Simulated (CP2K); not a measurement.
# SiHF3 (SMILES F[SiH](F)F) at PBE0/def2-SVPD

What is the energy change on altering one bond length of SiHF3 at PBE0/def2-SVPD? 

The calculation is run with CP2K 2026.2.

2 further runs of the same task are left out: 2 that didn't finish.

### 1 The system as given

SiHF3: 5 atoms, total charge 0, spin state singlet. SMILES: `F[SiH](F)F`. Geometry: relaxed at PBE0-D4/def2-TZVP.

Bond lengths: F1–Si2 1.573 Å, Si2–F3 1.573 Å, Si2–F4 1.573 Å, Si2–H5 1.461 Å. Angles: F1–Si2–F3 108.3°, F1–Si2–F4 108.3°, F3–Si2–F4 108.3°, F1–Si2–H5 110.7°, F3–Si2–H5 110.7°, F4–Si2–H5 110.7°.

### 2 The energy at PBE0/def2-SVPD

File qs.inp:

```
&GLOBAL
 PROJECT_NAME qs
 RUN_TYPE ENERGY
 PRINT_LEVEL MEDIUM
&END GLOBAL
&FORCE_EVAL
 METHOD Quickstep
 &DFT
  BASIS_SET_FILE_NAME ./def2_svpd.basis
  POTENTIAL_FILE_NAME POTENTIAL
  CHARGE 0
  MULTIPLICITY 1
  &QS
   METHOD GAPW
   EPS_DEFAULT 1.0E-10
  &END QS
  &MGRID
   CUTOFF 280
   REL_CUTOFF 50
   NGRIDS 4
  &END MGRID
  &POISSON
   PERIODIC NONE
   POISSON_SOLVER MULTIPOLE
  &END POISSON
  &SCF
   SCF_GUESS ATOMIC
   EPS_SCF 1.0E-07
   MAX_SCF 100
   ADDED_MOS 5
   &DIAGONALIZATION
    ALGORITHM STANDARD
   &END DIAGONALIZATION
   &MIXING
    METHOD DIRECT_P_MIXING
    ALPHA 0.4
   &END MIXING
  &END SCF
  &XC
   &XC_FUNCTIONAL
    &HYB_GGA_XC_PBEH
    &END HYB_GGA_XC_PBEH
   &END XC_FUNCTIONAL
   &HF
    FRACTION 0.25
    &SCREENING
     EPS_SCHWARZ 1.0E-10
     SCREEN_ON_INITIAL_P F
    &END SCREENING
    &INTERACTION_POTENTIAL
     POTENTIAL_TYPE COULOMB
    &END INTERACTION_POTENTIAL
    &MEMORY
     MAX_MEMORY 1050
    &END MEMORY
   &END HF
  &END XC
  &PRINT
   &MOMENTS
    PERIODIC F
    REFERENCE COM
    MAX_MOMENT 1
   &END MOMENTS
   &MO ON
    ENERGIES T
    OCCUPATION_NUMBERS T
    NDIGITS 6
    &EACH
     QS_SCF 0
    &END EACH
    ADD_LAST NUMERIC
   &END MO
   &LOWDIN ON
   &END LOWDIN
   &HIRSHFELD OFF
   &END HIRSHFELD
   &MO_MOLDEN ON
    NDIGITS 8
   &END MO_MOLDEN
  &END PRINT
 &END DFT
 &SUBSYS
  &CELL
   ABC [angstrom] 10.7 11.1 10.9
   PERIODIC NONE
  &END CELL
  &COORD
   F     -0.447100    -0.082200     1.491300
   Si     0.040700     0.001700    -0.001800
   F     -0.597100     1.281400    -0.657200
   F     -0.495900    -1.263300    -0.767200
   H      1.499400     0.062400    -0.065100
  &END COORD
  &TOPOLOGY
   &CENTER_COORDINATES
   &END CENTER_COORDINATES
  &END TOPOLOGY
  &KIND F
   BASIS_SET def2-SVPD
   POTENTIAL ALL
   LEBEDEV_GRID 194
   RADIAL_GRID 100
  &END KIND
  &KIND Si
   BASIS_SET def2-SVPD
   POTENTIAL ALL
   LEBEDEV_GRID 194
   RADIAL_GRID 100
  &END KIND
  &KIND H
   BASIS_SET def2-SVPD
   POTENTIAL ALL
   LEBEDEV_GRID 194
   RADIAL_GRID 100
  &END KIND
 &END SUBSYS
&END FORCE_EVAL
```

Started as:

```bash
$ OMP_NUM_THREADS=1 cp2k.psmp qs.inp > qs.out
```

What it wrote:

```text
CP2K| version string:                                       CP2K version 2026.2
[...]
 GLOBAL| Method name                                                        CP2K
[...]
 GLOBAL| Run type                                                         ENERGY
[...]
 DFT| Spin restricted Kohn-Sham (RKS) calculation                            RKS
 DFT| Multiplicity                                                             1
[...]
 DFT| Charge                                                                   0
[...]
 FUNCTIONAL| HYB_GGA_XC_PBEH:
[...]
 QS| Method:                                                                GAPW
[...]
 QS| Density cutoff [a.u.]:                                                140.0
[...]
 QS| Relative density cutoff [a.u.]:                                        25.0
[...]
                             - Atoms:                                          5
[...]
                             - Spherical basis functions:                    101
[...]
 Number of electrons:                                                         42
[...]
     1 P_Mix/Diag. 0.40E+00    5.2     0.87025975      -589.4652244170 -5.89E+02
[...]
    14 DIIS/Diag.  0.44E-07    1.9     0.00000001      -589.0932294855  3.41E-13
  *** SCF run converged in    14 steps ***
[...]
  Overlap energy of the core charge distribution:               0.00000023985410
  Self energy of the core charge distribution:               -440.76105025799143
  Core Hamiltonian energy:                                   -174.96747663607616
  Hartree energy:                                              84.89725366043493
  Exchange-correlation energy:                                -11.21195045776835
  Hartree-Fock Exchange energy:                               -12.74343985898468
[...]
                     Mulliken Population Analysis
 #  Atom  Element  Kind  Atomic population                           Net charge
       1     F        1          9.607047                             -0.607047
       2     Si       2         12.067394                              1.932606
       3     F        1          9.607020                             -0.607020
       4     F        1          9.607002                             -0.607002
       5     H        3          1.111536                             -0.111536
 # Total charge                             42.000000                 -0.000000
[...]
  Dipole moment [Debye]
    X=  0.1435982E+01 Y=  0.5978856E-01 Z= -0.6244337E-01  Total=      1.4385823
 ENERGY| Total FORCE_EVAL ( QS ) energy [hartree]           -589.093229485454231
[...]
```

Run time: 32 s. Hardware: 1 thread of Arm Neoverse V1, shared host; peak memory 0.79 GiB.

### 3 The distorted shape at the same level

File gas.inp:

```
&GLOBAL
 PROJECT gas
 RUN_TYPE ENERGY
 PRINT_LEVEL MEDIUM
&END GLOBAL
&FORCE_EVAL
 METHOD QUICKSTEP
 &DFT
  BASIS_SET_FILE_NAME ./def2_svpd.basis
  POTENTIAL_FILE_NAME POTENTIAL
  CHARGE 0
  MULTIPLICITY 1
  &QS
   METHOD GAPW
   EPS_DEFAULT 1.0E-10
  &END QS
  &MGRID
   CUTOFF 280
   REL_CUTOFF 50
   NGRIDS 4
  &END MGRID
  &POISSON
   PERIODIC NONE
   POISSON_SOLVER MULTIPOLE
  &END POISSON
  &SCF
   SCF_GUESS ATOMIC
   EPS_SCF 1.0E-07
   MAX_SCF 40
   &OT ON
    MINIMIZER CG
    PRECONDITIONER FULL_SINGLE_INVERSE
   &END OT
   &OUTER_SCF
    EPS_SCF 1.0E-07
    MAX_SCF 10
   &END OUTER_SCF
  &END SCF
  &XC
   &XC_FUNCTIONAL
    &HYB_GGA_XC_PBEH
    &END HYB_GGA_XC_PBEH
   &END XC_FUNCTIONAL
   &HF
    FRACTION 0.25
    &SCREENING
     EPS_SCHWARZ 1.0E-10
     SCREEN_ON_INITIAL_P F
    &END SCREENING
    &INTERACTION_POTENTIAL
     POTENTIAL_TYPE COULOMB
    &END INTERACTION_POTENTIAL
    &MEMORY
     MAX_MEMORY 1050
    &END MEMORY
   &END HF
  &END XC
  &PRINT
   &MOMENTS
    PERIODIC F
    REFERENCE COM
    MAX_MOMENT 1
   &END MOMENTS
   &MO_CUBES
    NLUMO 3
    NHOMO -1
    WRITE_CUBE F
   &END MO_CUBES
   &LOWDIN ON
   &END LOWDIN
   &HIRSHFELD OFF
   &END HIRSHFELD
  &END PRINT
 &END DFT
 &SUBSYS
  &CELL
   ABC [angstrom] 11.2 12.7 11.8
   PERIODIC NONE
  &END CELL
  &COORD
   UNIT bohr
   F      0.3719548     2.7133122     4.5538507
   Si     1.2937632     2.8718603     1.7323006
   F      0.0884959     5.2901428     0.4937741
   F     -0.9371152    -2.3872910    -1.4497979
   H      4.0503067     2.9865666     1.6126809
  &END COORD
  &TOPOLOGY
   &CENTER_COORDINATES
   &END CENTER_COORDINATES
  &END TOPOLOGY
  &KIND F
   BASIS_SET def2-SVPD
   POTENTIAL ALL
   LEBEDEV_GRID 194
   RADIAL_GRID 100
  &END KIND
  &KIND Si
   BASIS_SET def2-SVPD
   POTENTIAL ALL
   LEBEDEV_GRID 194
   RADIAL_GRID 100
  &END KIND
  &KIND H
   BASIS_SET def2-SVPD
   POTENTIAL ALL
   LEBEDEV_GRID 194
   RADIAL_GRID 100
  &END KIND
 &END SUBSYS
&END FORCE_EVAL
```

Started as:

```bash
$ OMP_NUM_THREADS=1 cp2k.psmp -i gas.inp -o gas.out
```

What it wrote:

```text
CP2K| version string:                                       CP2K version 2026.2
[...]
 GLOBAL| Method name                                                        CP2K
[...]
 GLOBAL| Run type                                                         ENERGY
[...]
 DFT| Spin restricted Kohn-Sham (RKS) calculation                            RKS
 DFT| Multiplicity                                                             1
[...]
 DFT| Charge                                                                   0
[...]
 FUNCTIONAL| HYB_GGA_XC_PBEH:
[...]
 QS| Method:                                                                GAPW
[...]
 QS| Density cutoff [a.u.]:                                                140.0
[...]
 QS| Relative density cutoff [a.u.]:                                        25.0
[...]
                             - Atoms:                                          5
[...]
                             - Spherical basis functions:                    101
[...]
 Number of electrons:                                                         42
[...]
     1 OT CG       0.80E-01    5.0     0.66828800      -574.3898901760 -5.74E+02
[...]
     8 OT CG       0.50E-03    2.0     0.00000008      -588.8529881613 -7.96E-13
  *** SCF run converged in     8 steps ***
[...]
  Overlap energy of the core charge distribution:               0.00000017854365
  Self energy of the core charge distribution:               -440.76105025799143
  Core Hamiltonian energy:                                   -175.52386508122549
  Hartree energy:                                              85.59603916804004
  Exchange-correlation energy:                                -11.08331335055017
  Hartree-Fock Exchange energy:                               -12.66176033174220
[...]
                     Mulliken Population Analysis
 #  Atom  Element  Kind  Atomic population                           Net charge
       1     F        1          9.517268                             -0.517268
       2     Si       2         12.437763                              1.562237
       3     F        1          9.516996                             -0.516996
       4     F        1          9.560339                             -0.560339
       5     H        3          0.967635                              0.032365
 # Total charge                             42.000000                  0.000000
[...]
  Dipole moment [Debye]
    X=  0.3983874E+01 Y=  0.5792417E+01 Z=  0.3403995E+01  Total=      7.8109240
[...]
 HOMO - LUMO gap [eV] :    2.433176
 ENERGY| Total FORCE_EVAL ( QS ) energy [hartree]           -588.852988161272265
[...]
```

Run time: 18 min. Hardware: 1 thread of Arm Neoverse V1, shared host; peak memory 0.88 GiB.

### 4 What came out

At PBE0/def2-SVPD:

```
                                                          quantity          value
                                         first shape: total energy  -589.09323 Eh
                                        first shape: dipole moment         1.44 D
                                          first shape: HOMO energy      -11.33 eV
                                          first shape: LUMO energy        0.58 eV
                                        first shape: HOMO–LUMO gap       11.91 eV
                                     distorted shape: total energy  -588.85299 Eh
                                    distorted shape: dipole moment         7.81 D
                                      distorted shape: HOMO energy       -8.20 eV
                                      distorted shape: LUMO energy       -5.77 eV
                                    distorted shape: HOMO–LUMO gap        2.43 eV
energy change with the Si2–F4 bond stretched from 1.573 to 3.460 Å       6.537 eV
```

What this shows: One bond (distorted shape) is far stretched, which a spin-restricted single reference describes badly; a broken-symmetry solution may lie lower. With the Si2–F4 bond stretched from 1.573 to 3.460 Å the energy rises by 6.54 eV (631 kJ/mol). The first shape isn't relaxed at this level, so the change isn't measured from a minimum. A restricted reference can't describe the breaking bond well at this length.
